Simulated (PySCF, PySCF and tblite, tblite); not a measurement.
# C₈H₈O: a path driven as a shift of bonds, and NMR exchange, part 2 of 2

PySCF and tblite. Atoms count from 0.

## 12. Shieldings, end: PBE0/pcSseg-1

The job: settings as JSON, then the geometry in Å.

```
{"job": {"kind": "nmr", "xc": "PBE0", "basis": "pcSseg-1", "pop": false}, "charge": 0, "multiplicity": 1}
O      0.735526    -2.167699     0.767016
C      0.194495    -0.985575     0.270523
C      1.047503     0.304384     0.416219
C      0.754945     1.081358    -0.821305
C      0.137001     0.159285    -1.782354
C     -0.113116    -1.033404    -1.210410
C     -1.162939    -0.563819     0.811373
C     -1.238065     0.777233     0.910613
C      0.047613     1.399187     0.573876
H      0.682091    -2.125754     1.728189
H      2.023998     0.276613     0.907627
H      1.412975     1.883475    -1.165546
H     -0.137345     0.440877    -2.800481
H     -0.639114    -1.877338    -1.661326
H     -1.992153    -1.269689     0.902148
H     -2.144386     1.344568     1.130932
H      0.318794     2.373798     0.987886
```

Output:

```text
coarse grid: 14736 points
cycle   1  E = -384.1618659860  dE =  1.780e+00  |g| = 6.531e-01  |ddm| = 3.941e+00
cycle   2  E = -384.1199908856  dE =  4.188e-02  |g| = 8.370e-01  |ddm| = 1.506e+00
cycle   3  E = -384.2481192418  dE = -1.281e-01  |g| = 8.077e-02  |ddm| = 9.368e-01
cycle   4  E = -384.2491849009  dE = -1.066e-03  |g| = 3.783e-02  |ddm| = 1.217e-01
cycle   5  E = -384.2495073764  dE = -3.225e-04  |g| = 5.638e-03  |ddm| = 5.187e-02
cycle   6  E = -384.2495125334  dE = -5.157e-06  |g| = 2.728e-03  |ddm| = 1.007e-02
final grid: 143848 points
cycle   7  E = -384.3141391649  dE = -3.520e-05  |g| = 1.112e-02  |ddm| = 5.447e-02
cycle   8  E = -384.3141009723  dE =  3.819e-05  |g| = 1.737e-02  |ddm| = 3.165e-02
cycle   9  E = -384.3141671939  dE = -6.622e-05  |g| = 1.849e-03  |ddm| = 1.848e-02
cycle  10  E = -384.3141680182  dE = -8.244e-07  |g| = 4.891e-04  |ddm| = 2.106e-03
cycle  11  E = -384.3141680745  dE = -5.625e-08  |g| = 1.647e-04  |ddm| = 6.870e-04
cycle  12  E = -384.3141680799  dE = -5.469e-09  |g| = 3.248e-05  |ddm| = 1.840e-04
cycle  13  E = -384.3141680801  dE = -1.903e-10  |g| = 8.119e-06  |ddm| = 4.278e-05
converged SCF energy = -384.3141680801

GIAO shielding tensors (ppm)
atom      isotropic    diamagn.    paramagn.     s11        s22        s33       span
  0 O      260.827     386.065    -125.238    233.577    260.829    288.075     54.498
  1 C       88.186     239.601    -151.415     67.856     85.820    110.882     43.026
  2 C      123.478     247.441    -123.962     85.643    108.254    176.538     90.895
  3 C      135.998     251.851    -115.853     99.936    140.395    167.662     67.726
  4 C       58.371     249.227    -190.856    -32.574     50.032    157.655    190.230
  5 C       42.618     252.032    -209.414    -47.498     34.006    141.347    188.845
  6 C       44.111     254.391    -210.280    -43.778     36.275    139.835    183.613
  7 C       56.692     250.210    -193.519    -33.243     45.551    157.768    191.011
  8 C      137.041     252.367    -115.326    100.598    141.857    168.667     68.069
  9 H       30.633      31.881      -1.248     21.962     27.774     42.163     20.201
 10 H       28.409      31.673      -3.264     23.057     26.435     35.735     12.677
 11 H       28.239      30.925      -2.686     21.978     25.961     36.777     14.799
 12 H       26.187      29.189      -3.002     22.969     25.861     29.731      6.762
 13 H       25.164      30.423      -5.259     22.319     25.651     27.524      5.205
 14 H       25.388      31.024      -5.636     22.605     25.706     27.854      5.249
 15 H       26.132      29.509      -3.377     22.977     25.905     29.515      6.538
 16 H       28.326      31.130      -2.804     22.104     26.014     36.860     14.756
```

It took 24 s on 1 thread of INTEL XEON PLATINUM 8581C at 2.10GHz, shared host; peak memory 0.82 GiB.

This run: HOMO -6.79 eV, LUMO -0.18 eV; dipole 1.75 D.

## 13. Barriers, rates and exchange

The job: settings as JSON, then the geometry in Å.

```
{"job": {"smiles": "O[C@@]12[C@H]3C=C[C@@H]1[C@@H]2C=C3", "charge": 0, "mult": 1, "motion": "shift", "what": "Cope rearrangement", "atoms": [3, 4, 5, 6, 7, 8], "drives": [{"terms": [["d", [5, 6], 1], ["d", [3, 8], -1]], "neg": true, "n": 14}], "study": "path", "level": {"kind": "nmr", "xc": "PBE0", "basis": "pcSseg-1"}, "fields": [60, 100, 500], "first": 5, "seed": 868, "refine": {"xc": "PBE0", "basis": "def2-SVP"}, "kind": "path"}, "charge": 0, "multiplicity": 1}
O      0.839454    -2.124480     0.829529
C      0.298035    -0.963104     0.322138
C      1.031433     0.390441     0.392144
C      1.004743     0.882875    -1.033157
C      0.123387     0.192670    -1.758421
C     -0.447059    -0.903054    -0.976530
C     -1.160069    -0.581547     0.380707
C     -1.229987     0.800673     0.848224
C     -0.010704     1.337789     0.931405
H      0.804849    -2.101708     1.793480
H      1.999440     0.388921     0.887955
H      1.553891     1.754160    -1.343012
H     -0.153199     0.384922    -2.779856
H     -0.803475    -1.793632    -1.469994
H     -1.929461    -1.286854     0.658099
H     -2.158337     1.287907     1.089526
H      0.230061     2.346052     1.217854
```

Output:

```text
stationary points (kcal/mol above the start)
  n  kind          group   xTB      DFT    lowest mode
  0  minimum      C1       0.00     0.00     222.2
  1  saddle       C1       6.62     5.00    -410.5
  2  minimum      C1       0.68    -1.36     235.3

GFN2-xTB energies: T/K, barrier G, reaction G (kcal/mol), k forward, k back (1/s)
 150.00     5.62     0.59   2.06e+04   1.48e+05
 200.00     5.65     0.60   2.79e+06   1.26e+07
 250.00     5.70     0.61   5.45e+07   1.88e+08
 298.15     5.75     0.63   3.79e+08   1.09e+09
 350.00     5.81     0.64   1.71e+09   4.27e+09
 400.00     5.88     0.65   5.08e+09   1.15e+10
 500.00     6.04     0.67   2.38e+10   4.64e+10

PBE0-D3(BJ)/def2-SVP energies: T/K, barrier G, reaction G (kcal/mol), k forward, k back (1/s)
 150.00     4.92    -1.11   2.12e+05   5.12e+03
 200.00     4.96    -1.10    1.6e+07   1.01e+06
 250.00     5.00    -1.08   2.21e+08   2.49e+07
 298.15     5.06    -1.07   1.22e+09   2.01e+08
 350.00     5.12    -1.06   4.63e+09   1.01e+09
 400.00     5.19    -1.05   1.22e+10   3.25e+09
 500.00     5.35    -1.03   4.78e+10   1.69e+10

PBE0/pcSseg-1 + D3(BJ) energies: T/K, barrier G, reaction G (kcal/mol), k forward, k back (1/s)
 150.00     4.00    -1.45   4.61e+06   3.61e+04
 200.00     4.04    -1.43   1.61e+08   4.37e+06
 250.00     4.08    -1.42    1.4e+09   8.04e+07
 298.15     4.14    -1.41   5.77e+09   5.36e+08
 350.00     4.20    -1.40   1.73e+10   2.33e+09
 400.00     4.27    -1.38   3.86e+10   6.76e+09
 500.00     4.43    -1.37    1.2e+11   3.04e+10
```

Barriers by level (kcal/mol; entropies in cal/(mol K)). Zero-point and thermal terms come from xTB in every row. ΔG‡ leaves symmetry out; the rate counts one path; effective ΔG‡, where given, is the barrier that would give that rate by Eyring's equation alone:

```tsv
level	ΔE‡	with zero-point	ΔH‡	ΔS‡	ΔG‡ (298 K)	ΔE of reaction	k at 298 K (1/s)	effective ΔG‡
GFN2-xTB	6.62	5.58	5.39	-1.2	5.75	0.68	3.8e+08	5.75
PBE0-D3(BJ)/def2-SVP	5.92	4.88	4.70	-1.2	5.06	-1.02	1.2e+09	5.06
PBE0/pcSseg-1 + D3(BJ)	5.00	3.96	3.78	-1.2	4.14	-1.36	5.8e+09	4.14
```

Sites that the driver pairs across this motion, and where their lines would merge (no couplings; faster rotations or exchange between molecules can average them sooner):

```tsv
nucleus	sites: shielding (ppm)	proton frequency (MHz)	spread (Hz)	coalescence (K)	lines at 298 K
¹³C	C3: 46.3; C3 (end): 136.0	500	11274	not given	–
¹³C	C8: 47.6; C8 (end): 137.0	500	11242	not given	–
¹³C	C5: 131.5; C5 (end): 42.6	500	11179	not given	–
¹³C	C6: 132.3; C6 (end): 44.1	500	11086	not given	–
¹H	H14: 28.34; H14 (end): 25.39	500	1474	not given	–
¹H	H16: 25.45; H16 (end): 28.33	500	1439	not given	–
¹H	H11: 25.37; H11 (end): 28.24	500	1434	not given	–
¹H	H13: 28.00; H13 (end): 25.16	500	1416	not given	–
```

A dash: the driver gave no coalescence for this row (it judged the minor form too scarce).

Rows that set an atom against itself at the end compare its shielding in the two forms.

## 14. What came out

This closing draws on all 2 parts.

| quantity | value |
| --- | --- |
| barrier (PBE0/pcSseg-1 + D3(BJ)) | ΔE‡ 5.0, ΔG‡(298 K) 4.1 kcal/mol |
| barrier (GFN2-xTB) | ΔE‡ 6.6 kcal/mol |
| rate at 298 K | 5.8e+09 s⁻¹ |
| end of the path | -1.4 kcal/mol from the start |

What this shows: DFT puts the top 5.0 kcal/mol above the start (xTB: 6.6); the rate from the DFT barrier is 5.8e+09 s⁻¹ at 298 K. An error of 1.4 kcal/mol changes that rate tenfold.

Hardware for the timed runs behind this: one thread of Intel Xeon Platinum 8581C. The machines were shared with other jobs.
